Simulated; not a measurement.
# MoSe: a scan of the volume

The task, for MoSe: follow energy and moments against volume.

Computed with an electronic-structure code (DFT r2SCAN+U, scalar-relativistic, plane waves, PAW, unless a step's input says otherwise).

6 further runs of the same task are left out: 6 that didn't finish. Runs told in other sessions of the task aren't counted.

## (1) The starting structure

The structure is hexagonal, space group P6_3/mmc (No. 194). Conventional cell: a = 4.005 Å, b = 4.005 Å, c = 6.819 Å, α = 90.00°, β = 90.00°, γ = 120.00°. Mo (site symmetry -3m) is surrounded by 6 Se at 2.87 Å. Se (site symmetry -6m2) has 6 Mo at 2.87 Å in its first shell of neighbours.

Structure file:

```
CELL_PARAMETERS angstrom
4.00507 0.00000 0.00000
-2.00254 3.46850 0.00000
0.00000 0.00000 6.81914
ATOMIC_POSITIONS crystal
Mo 0.00000 0.00000 0.00000
Mo 0.00000 0.00000 0.50000
Se 0.33333 0.66667 0.25000
Se 0.66667 0.33333 0.75000
```

It is the result of an earlier relaxation at this level (volume 23.68 Å³/atom; gap on the mesh: none (metal), site moments up to 3.5 μB).

This is a hypothetical structure, made by putting the elements on a prototype's sites.

## (2) V/V0 = 0.8, start: ferromagnetic

input.yaml reads:

```yaml
crystal:
  lattice:
    - [3.7179816216, 0.0, 0.0]
    - [-1.8589908108, 3.2198665351, 0.0]
    - [0.0, 0.0, 6.3303255141]
  atoms:
    - { symbol: Mo, position: [0.0, 0.0, 0.0], spin: 2.0 }
    - { symbol: Mo, position: [0.0, 0.0, 0.5], spin: 2.0 }
    - { symbol: Se, position: [0.3333333333, 0.6666666667, 0.25] }
    - { symbol: Se, position: [0.6666666667, 0.3333333333, 0.75] }
basis:
  ecutwfc: 500
kpoints:
  mp_grid: { grid: [12, 12, 6] }
hamiltonian:
  xc: r2scan
  hubbard: { sites: [{ species: Mo, l: d, u_eff: 4.38 }] }
scf:
  occupations: { method: gaussian, width: 0.1 }
output:
  forces: true
  stress: true
  eigenvalues: true
  populations: true
magnetization:
  spin_polarized: true
```

Started as:

```
$ dft run input.yaml --threads 1 --pin off --max-ram 2560MiB --backend cpu --events-out ev --progress --plain --runs-dir out
```

Output:

```text
Warning: RAYON_NUM_THREADS=1 ignored (pool sized by the plan → 1); use --threads N
Mo: projections on atomic orbitals take those of the free atom [Ar 3d10] 4s2 4p6 4d5 5s1, of charge +0.00 (hamiltonian.pseudopotentials.projection_atoms); the dataset's partial waves leave at most 6.0e-6 of an orbital's norm unspanned inside its sphere
Se: projections on atomic orbitals take those of the free atom [Ar] 3d10 4s2 4p4, of charge +0.00 (hamiltonian.pseudopotentials.projection_atoms); the dataset's partial waves leave at most 2.3e-6 of an orbital's norm unspanned inside its sphere
Engine: dft, x86_64-unknown-linux-gnu
Pseudopotentials: kind: paw
Pseudopotential: Mo, paw, valence charge 14, recommended cutoff 500 eV (meta_gga), Mo.paw
Pseudopotential: Se, paw, valence charge 16, recommended cutoff 500 eV (meta_gga), Se.paw
Functional definition: r2SCAN
  parameter k0 = 0.174
  parameter k1 = 0.065
  parameter a1 = 4.9479
  exchange = r2scan_x(k0 = k0, k1 = k1, a1 = a1)
  correlation = r2scan_c
Crystal: 4 atoms, lattice volume = 75.783 Å³
Basis set: ecut = 500 eV, 1931 PW (Γ), exchange–correlation on 120×120×192 points (64 copies of the dense FFT grid, shifted against one another)
Bands: 39, of which v1, the nominal top of the filled ones, is band 30 counted from 1 (29 counted from 0)
Symmetry: 24 space group operations
Space group: P63/mmc (ITA 194), of the structure as read, at distance tolerance 4.2e-5 Å
Magnetic group: BNS 194.263 (UNI 1493), of the structure as read, at distance tolerance 4.2e-5 Å
k-points: 76 of 864
Non-local potential: Mo, projectors of the file, l = 0: 3, l = 1: 2, l = 2: 2, l = 3: 1
Non-local potential: Se, projectors of the file, l = 0: 2, l = 1: 2, l = 2: 3, l = 3: 1
PAW form: soft (Blöchl's): semilocal exchange-correlation on the pseudo side does not see the compensation charge
PAW frozen core: Mo, regenerated for the run's functional (the file was generated under x = pbe(κ = 0.804, μ = 0.2195149727645171), c = pbe(β = 0.06672455060314922))
PAW frozen core: Se, regenerated for the run's functional (the file was generated under x = pbe(κ = 0.804, μ = 0.2195149727645171), c = pbe(β = 0.06672455060314922))
PAW one-centre angular grid: Mo, 590 points (default); XC on 160 Gauss nodes
PAW one-centre angular grid: Se, 590 points (default); XC on 160 Gauss nodes
Initial density: superposition of atomic densities (chi_scale 0.1, normalization cell)
Starting moments: Σ|m| = 4 μB on 2 of 4 sites
Initial wavefunctions: pseudopotential atomic-orbital guess
Functional: x = r2scan, c = r2scan; τ floored in thin density (d = 2e-4 eV/Å³)
SCF iter   1: F=—  HF=-20882.163713 eV  |F-HF|=—  |Δ(HF+E_count)|=         —  Δρ=3.78e-2 (↑3.71e-2 ↓3.78e-2)  dr2=2.55e0  dr2_τ=1.01e-1  dr2_m=5.58e-1  M=5.468 μB ∫|m|=5.593 μB  β_m=1.00  ethr=3.10e-3  ⟨swp⟩=5.6  Hψ=21047  notcnv=0  defer=1
preconditioner: auto → Kerker (q_TF=auto, 2.624 Å⁻¹)  [metal: Δε(μ)=0.004 eV  Ē_g=9.479 eV  σ=0.100 eV  W_gap=0.02  n_scr=22 (ndim 8)  ℏωp=20.9 eV  f_vac=0.000  D(μ)=3.52/eV (n_scr^D=34)]
spin=Collinear: Kerker preconditioning applied to the charge; magnetization (m = ρ↑ − ρ↓) channel mixes plain (no charge-response kernel on spin).
SCF iter   2: F=—  HF=-20883.909056 eV  |F-HF|=—  |Δ(HF+E_count)|=    1.75e0  Δρ=2.53e-2 (↑1.61e-2 ↓2.53e-2)  dr2=1.04e0  dr2_τ=1.65e-2  dr2_m=1.17e-1  M=6.345 μB ∫|m|=6.583 μB  β_m=1.00  ethr=3.10e-3  ⟨swp⟩=2.2  Hψ=11618  notcnv=0  defer=302  κ⁻¹=1.0e0(r=1)
SCF iter   3: F=—  HF=-20884.272576 eV  |F-HF|=—  |Δ(HF+E_count)|=   3.64e-1  Δρ=1.02e-2 (↑8.60e-3 ↓1.02e-2)  dr2=1.19e-1  dr2_τ=1.07e-2  dr2_m=3.13e-2  M=6.687 μB ∫|m|=7.024 μB  β_m=1.00  ethr=1.74e-3  ⟨swp⟩=2.0  Hψ=9095  notcnv=0  defer=296  κ⁻¹=3.2e-2(r=2)
SCF iter   4: F=—  HF=-20884.538313 eV  |F-HF|=—  |Δ(HF+E_count)|=   2.66e-1  Δρ=5.26e-3 (↑5.26e-3 ↓3.67e-3)  dr2=3.60e-2  dr2_τ=1.61e-3  dr2_m=5.57e-3  M=6.817 μB ∫|m|=7.217 μB  β_m=1.00  ethr=1.98e-4  ⟨swp⟩=2.5  Hψ=9964  notcnv=0  defer=335  κ⁻¹=2.5e-3(r=3)
SCF iter   5: F=—  HF=-20884.690175 eV  |F-HF|=—  |Δ(HF+E_count)|=   1.52e-1  Δρ=2.44e-3 (↑2.44e-3 ↓1.74e-3)  dr2=6.68e-3  dr2_τ=2.45e-4  dr2_m=1.60e-3  M=6.915 μB ∫|m|=7.336 μB  β_m=1.20  ethr=5.99e-5  ⟨swp⟩=2.6  Hψ=10666  notcnv=0  defer=329
Mixer restart at iter 5: flushing history
spin-set hold released at iteration 5 (site moments contracting): the magnetisation degrees of freedom join the quasi-Newton model from the next iteration; the mixer history was flushed
SCF iter   6: F=—  HF=-20884.779451 eV  |F-HF|=—  |Δ(HF+E_count)|=   8.93e-2  Δρ=2.33e-3 (↑2.33e-3 ↓1.77e-3)  dr2=7.12e-3  dr2_τ=2.41e-4  dr2_m=1.07e-3  M=7.029 μB ∫|m|=7.460 μB  β_m=1.20  ethr=1.11e-5  ⟨swp⟩=2.5  Hψ=10319  notcnv=0  defer=327  κ⁻¹=1.0e0(r=1)
SCF iter   7: F=—  HF=-20884.916399 eV  |F-HF|=—  |Δ(HF+E_count)|=   1.37e-1  Δρ=2.09e-3 (↑2.09e-3 ↓2.05e-3)  dr2=8.73e-3  dr2_τ=4.63e-5  dr2_m=6.41e-5  M=7.314 μB ∫|m|=7.766 μB  β_m=1.20  ethr=1.11e-5  ⟨swp⟩=2.1  Hψ=11449  notcnv=0  defer=328  κ⁻¹=6.0e-3(r=2)
SCF iter   8: F=—  HF=-20884.950858 eV  |F-HF|=—  |Δ(HF+E_count)|=   3.45e-2  Δρ=2.09e-3 (↑2.09e-3 ↓1.89e-3)  dr2=5.55e-3  dr2_τ=1.22e-4  dr2_m=9.90e-4  M=7.460 μB ∫|m|=7.911 μB  β_m=1.20  ethr=1.11e-5  ⟨swp⟩=2.3  Hψ=10569  notcnv=0  defer=320  κ⁻¹=4.5e-3(r=3)
SCF iter   9: F=—  HF=-20884.989667 eV  |F-HF|=—  |Δ(HF+E_count)|=   3.88e-2  Δρ=2.53e-3 (↑2.39e-3 ↓2.53e-3)  dr2=7.23e-3  dr2_τ=3.64e-4  dr2_m=2.09e-3  M=7.767 μB ∫|m|=8.179 μB  β_m=1.20  ethr=9.26e-6  ⟨swp⟩=2.0  Hψ=9971  notcnv=0  defer=315  κ⁻¹=3.6e-3(r=4)
SCF iter  10: F=—  HF=-20884.938079 eV  |F-HF|=—  |Δ(HF+E_count)|=   5.16e-2  Δρ=2.44e-3 (↑2.44e-3 ↓2.25e-3)  dr2=5.25e-3  dr2_τ=3.70e-4  dr2_m=2.24e-3  M=7.368 μB ∫|m|=7.833 μB  β_m=1.20  ethr=9.26e-6  ⟨swp⟩=2.2  Hψ=11152  notcnv=0  defer=312  κ⁻¹=1.1e-3(r=5)
SCF iter  11: F=—  HF=-20884.952669 eV  |F-HF|=—  |Δ(HF+E_count)|=   1.46e-2  Δρ=2.32e-3 (↑2.32e-3 ↓2.14e-3)  dr2=4.84e-3  dr2_τ=3.28e-4  dr2_m=1.99e-3  M=7.468 μB ∫|m|=7.925 μB  β_m=1.20  ethr=8.75e-6  ⟨swp⟩=2.1  Hψ=8160  notcnv=0  defer=311  κ⁻¹=3.6e-4(r=6)
SCF iter  12: F=—  HF=-20885.018965 eV  |F-HF|=—  |Δ(HF+E_count)|=   6.63e-2  Δρ=1.63e-3 (↑1.63e-3 ↓1.56e-3)  dr2=3.18e-3  dr2_τ=1.39e-4  dr2_m=9.56e-4  M=7.925 μB ∫|m|=8.328 μB  β_m=1.20  ethr=8.07e-6  ⟨swp⟩=2.4  Hψ=11630  notcnv=0  defer=311  κ⁻¹=2.5e-4(r=7)
SCF iter  13: F=—  HF=-20885.011817 eV  |F-HF|=—  |Δ(HF+E_count)|=   7.15e-3  Δρ=2.23e-3 (↑1.94e-3 ↓2.23e-3)  dr2=7.71e-4  dr2_τ=3.18e-4  dr2_m=2.52e-3  M=7.997 μB ∫|m|=8.434 μB  β_m=1.20  ethr=5.30e-6  ⟨swp⟩=2.3  Hψ=11761  notcnv=0  defer=301  κ⁻¹=2.4e-4(r=8)
SCF iter  14: F=—  HF=-20884.988109 eV  |F-HF|=—  |Δ(HF+E_count)|=   2.37e-2  Δρ=2.65e-3 (↑2.63e-3 ↓2.65e-3)  dr2=4.78e-3  dr2_τ=4.42e-4  dr2_m=3.36e-3  M=7.753 μB ∫|m|=8.170 μB  β_m=1.20  ethr=1.28e-6  ⟨swp⟩=3.1  Hψ=14463  notcnv=0  defer=296  κ⁻¹=2.0e-4(r=8)
SCF iter  15: F=—  HF=-20885.025541 eV  |F-HF|=—  |Δ(HF+E_count)|=   3.74e-2  Δρ=4.13e-4 (↑4.09e-4 ↓4.13e-4)  dr2=2.17e-4  dr2_τ=9.73e-6  dr2_m=7.05e-5  M=7.965 μB ∫|m|=8.375 μB  β_m=1.20  ethr=1.28e-6  ⟨swp⟩=3.0  Hψ=13494  notcnv=0  defer=301  κ⁻¹=1.4e-4(r=8)
SCF iter  16: F=—  HF=-20885.025950 eV  |F-HF|=—  |Δ(HF+E_count)|=   4.08e-4  Δρ=1.17e-4 (↑1.17e-4 ↓1.09e-4)  dr2=1.31e-5  dr2_τ=5.12e-7  dr2_m=2.15e-6  M=7.974 μB ∫|m|=8.388 μB  β_m=1.20  ethr=3.62e-7  ⟨swp⟩=2.2  Hψ=9776  notcnv=0  defer=300  κ⁻¹=8.0e-5(r=8)
SCF iter  17: F=—  HF=-20885.025934 eV  |F-HF|=—  |Δ(HF+E_count)|=   1.60e-5  Δρ=1.29e-4 (↑1.29e-4 ↓1.14e-4)  dr2=8.67e-6  dr2_τ=7.65e-7  dr2_m=5.10e-6  M=7.975 μB ∫|m|=8.388 μB  β_m=1.20  ethr=2.18e-8  ⟨swp⟩=2.0  Hψ=9998  notcnv=0  defer=299  κ⁻¹=1.2e-5(r=8)
SCF iter  18: F=—  HF=-20885.025840 eV  |F-HF|=—  |Δ(HF+E_count)|=   9.34e-5  Δρ=2.11e-4 (↑1.91e-4 ↓2.11e-4)  dr2=2.25e-5  dr2_τ=2.89e-6  dr2_m=2.25e-5  M=7.969 μB ∫|m|=8.380 μB  β_m=1.20  ethr=1.45e-8  ⟨swp⟩=3.0  Hψ=10964  notcnv=0  defer=299  κ⁻¹=5.7e-6(r=8)
SCF iter  19: F=—  HF=-20885.025957 eV  |F-HF|=—  |Δ(HF+E_count)|=   1.16e-4  Δρ=5.99e-5 (↑4.76e-5 ↓5.99e-5)  dr2=1.55e-6  dr2_τ=1.93e-7  dr2_m=1.34e-6  M=7.974 μB ∫|m|=8.387 μB  β_m=1.20  ethr=1.45e-8  ⟨swp⟩=2.9  Hψ=10716  notcnv=0  defer=299  κ⁻¹=1.7e-6(r=8)
SCF iter  20: F=—  HF=-20885.025965 eV  |F-HF|=—  |Δ(HF+E_count)|=   8.81e-6  Δρ=2.21e-5 (↑2.21e-5 ↓2.09e-5)  dr2=2.44e-7  dr2_τ=3.19e-8  dr2_m=2.33e-7  M=7.973 μB ∫|m|=8.385 μB  β_m=1.20  ethr=2.59e-9  ⟨swp⟩=2.2  Hψ=10263  notcnv=0  defer=299  κ⁻¹=6.3e-7(r=8)
SCF iter  21: F=—  HF=-20885.025966 eV  |F-HF|=—  |Δ(HF+E_count)|=   3.86e-7  Δρ=1.72e-5 (↑1.72e-5 ↓1.72e-5)  dr2=1.66e-7  dr2_τ=1.79e-8  dr2_m=1.55e-7  M=7.973 μB ∫|m|=8.385 μB  β_m=1.20  ethr=4.07e-10  ⟨swp⟩=2.4  Hψ=10454  notcnv=0  defer=299  κ⁻¹=2.0e-7(r=8)
iter 22 did not close the SCF: its close was put off for a magnetic moment that had not settled (scf_convergence_deferred on its scf_iter line)
SCF iter  22: F=-20885.025967 eV  HF=-20885.025967 eV  |F-HF|=1.12e-7  |Δ(HF+E_count)|=   7.60e-7  Δρ=7.07e-6 (↑6.55e-6 ↓7.07e-6)  dr2=2.44e-8  dr2_τ=3.21e-9  dr2_m=2.34e-8  M=7.974 μB ∫|m|=8.386 μB  β_m=1.20  ethr=1.67e-10  ⟨swp⟩=7.3  Hψ=26535  notcnv=0  κ⁻¹=2.8e-7(r=8)
SCF iter  23: F=-20885.025967 eV  HF=-20885.025967 eV  |F-HF|=6.27e-8  |Δ(HF+E_count)|=   6.72e-8  Δρ=5.10e-6 (↑4.77e-6 ↓5.10e-6)  dr2=1.36e-8  dr2_τ=1.64e-9  dr2_m=1.27e-8  M=7.973 μB ∫|m|=8.386 μB  ethr=4.06e-11  ⟨swp⟩=1.5  Hψ=16837  notcnv=0
SCF 1 converged in 23 iterations: F = -20885.025967 eV  dr2 = 1.36e-8
WARN: an SCF from antiferromagnetic starting moments (-3.47, 3.47, 0.00, 0.00 Bohr magnetons, atom by atom) was not made, by what the run has read of turns of its moments that order reads lower: the deck asks for what bars it, or types moments that do (magnetization.spin_polarized, in the input reference, names some of the keys), or the run goes by scf.lower_state_search: light, the default, which as a rule tries one only behind a close that has lost an order of both signs, or on which an open d or half-filled 4f shell of a PAW file has lost a moment that was set nearer to Hund's than to what is left; or, under a Hubbard U, one that names an f shell that the input leaves bare beside given moments, or a larger moment for a shell of low spin that is given one. standard, with a start from the atoms, tries one behind each close (in a relaxation, ahead of its steps or at their end). To set out from that order, type those moments (crystal.atoms[].spin; where shells were raised to Hund's moment, beside crystal.symmetry.detect: false) under scf.lower_state_search: light. The bands of the close that named these starting moments, or of the one ahead of a search that led to it (under cold or Methfessel-Paxton smearing those of the Gaussian ahead of it) read a cost of -70.93 meV for the turn to them, carried on from a small turn (-70.93 by the pairs of d shells alone)
this state was not tested for a lower state beside it, because the mixer in use, unlike msr1, does not test its closes by its own steps (another_mixer; see scf.mixing.algorithm and scf.lower_state_search)
SCF converged after 23 iterations
Magnetization: 7.9735 μB (33.9867 up, 26.0133 down)
Absolute magnetization: 8.3623 μB (∫|ρ↑−ρ↓|, with the PAW one-centre terms)
Spin contamination: 0.2203 ħ² per cell (⟨S²⟩ above its minimum at these occupations)
Per-site moments (μB) at R_I (Å): [(3.1267117023461206, 1.100096558509501), (3.126711702346117, 1.100096558509501), (-0.07027382676131953, 1.100096558509501), (-0.07027382676131934, 1.100096558509501)]
Free energy (F): -20885.025967 eV
Harris-Foulkes:  -20885.025967 eV  (|F-HF|=6.27e-8)
Internal energy: -20885.022368 eV  (E = F + TS)
E sigma→0 (E₀):  -20885.024168 eV
Entropy (-TS):   -0.003598 eV (-0.900 meV/atom)
Fermi energy:    15.968944 eV
--- Per-component energies (eV) ---
  E_band       = -894.939424
  E_kinetic    = 1139.560976
  E_local      = -6224.923214  (includes V_loc(G=0)·N_el)
  E_nonlocal   = -892.252898
  E_hartree    = 2833.724299
  E_xc         = -559.564698
  E_vxc        = -732.542649  (∫ρ·V_xc dr)
  E_hubbard    = 3.661024  (on-site DFT+U / exact-exchange correction)
  E_vhub       = -14.608711  (the Hubbard potential's part of the band-sum identity)
  E_paw        = -10290.509159  (= ΣΔE_a)
  E_vpaw       = 117.238077  (= ΣTr[D̂ρ^β])
  E_aug_tail   = -0.000413  (compensation charges beyond the density's cutoff)
  E_vtau       = 45.136193  (kinetic-family band-sum trace: ∫τ·v_τ [+ j·A + Jᵃ·Aᵃ] dr)
  E_ewald      = -6890.746338
  E_core_change = -3.971948  (= ΣΔE_core)
  E_smearing   = -0.003598  (= −TS)
  E_closure    = 0.000000  (closes the sum)
  Σ components = -20885.025967   (vs F -20885.025967, Δ=0.00e0)
--- Forces (eV/Å), atoms counted from 1 ---
  atom   1  Mo    -0.00000000     0.00000000    -0.00000000
  atom   2  Mo    -0.00000000     0.00000000     0.00000000
  atom   3  Se    -0.00000000     0.00000000     0.00000000
  atom   4  Se     0.00000000    -0.00000000     0.00000000
  max |Σ_I F_I| component: 2.31e-18 eV/Å
--- Stress (GPa, compression-positive) ---
       25.330159       0.000000       0.000000
       -0.000000      25.330159      -0.000000
        0.000000       0.000000      29.063984
  P = ⅓ Tr σ = 26.5748 GPa (265.748 kbar)
--- Band table (eV; the first three rows and the last of 152) ---
  k-point 0 ↑: bands = ["-48.5888", "-48.5793", "-33.9931", "-33.9931", "-33.9922", "-33.9922", "-33.9833", "-33.9833", "-33.9831", "-33.9831", "-33.9827", "-33.9817", "-22.4315", "-22.2093", "-22.2093", "-22.1797", "-22.1797", "-22.1432", "-0.6905", "0.7731", "6.8013", "8.7892", "8.8069", "8.8069", "10.5165", "10.5165", "10.8363", "10.8363", "12.8742", "12.9321", "12.9321", "13.1989", "13.1989", "14.4352", "17.6027", "18.2724", "18.2841", "18.2841", "21.9941"]
  k-point 1 ↑: bands = ["-48.5869", "-48.5783", "-33.9930", "-33.9930", "-33.9923", "-33.9923", "-33.9833", "-33.9833", "-33.9831", "-33.9831", "-33.9826", "-33.9818", "-22.4140", "-22.2073", "-22.2073", "-22.1817", "-22.1817", "-22.1642", "-0.6113", "0.6453", "7.0234", "8.8225", "8.9029", "8.9029", "10.5974", "10.5974", "10.6311", "10.6311", "12.2873", "12.2873", "12.5454", "13.9413", "14.0372", "14.0372", "18.0050", "18.0050", "18.1362", "18.6836", "22.2649"]
  k-point 2 ↑: bands = ["-48.5825", "-48.5772", "-33.9929", "-33.9929", "-33.9924", "-33.9924", "-33.9832", "-33.9832", "-33.9831", "-33.9831", "-33.9825", "-33.9820", "-22.3647", "-22.2203", "-22.2021", "-22.2021", "-22.1873", "-22.1873", "-0.3857", "0.3279", "7.6077", "8.7622", "9.1830", "9.1830", "10.1488", "10.1488", "10.8341", "10.8341", "11.6935", "11.6935", "12.0996", "13.0072", "15.1221", "15.1221", "17.2596", "17.2596", "19.2526", "19.4325", "22.6617"]
  k-point 75 ↓: bands = ["-45.6866", "-45.6866", "-33.9963", "-33.9963", "-33.9959", "-33.9959", "-33.9934", "-33.9934", "-33.9899", "-33.9899", "-33.9898", "-33.9898", "-18.9680", "-18.9680", "-18.9334", "-18.9334", "-18.9309", "-18.9309", "0.8785", "0.8785", "9.6194", "9.6194", "10.0474", "10.0474", "10.9479", "10.9479", "17.8176", "17.8176", "19.1044", "19.1044", "19.4456", "19.4456", "19.9113", "19.9113", "21.7601", "21.7601", "22.4389", "22.4389", "22.7482"]
Occupation matrices written to <dir>
--- Löwdin populations: 4 sites ---
  site symbol       q [e]    m [muB]
     0     Mo     13.4763     4.0813
     1     Mo     13.4763     4.0813
     2     Se     16.4311    -0.1546
     3     Se     16.4311    -0.1546
  spilling = 0.003089 (of n_electrons = 60.000000)
```

Caution: the run may have ended on a state that is not the lowest.

It took 82 s on 1 thread of Intel Xeon Platinum 8488C (Sapphire Rapids), shared host; peak memory 1.1 GiB.

Result: -5221.2560 eV/atom at zero smearing, pressure 26.57 GPa and no gap on the mesh. Site moments in spheres: Mo +3.13 (×2), Se -0.07 (×2) μB; cell moment 7.97 μB. The log warns that the count of filled bands differs between k-points; that the state wasn't tested for a lower one.

(Continued in part 2 of 4.)
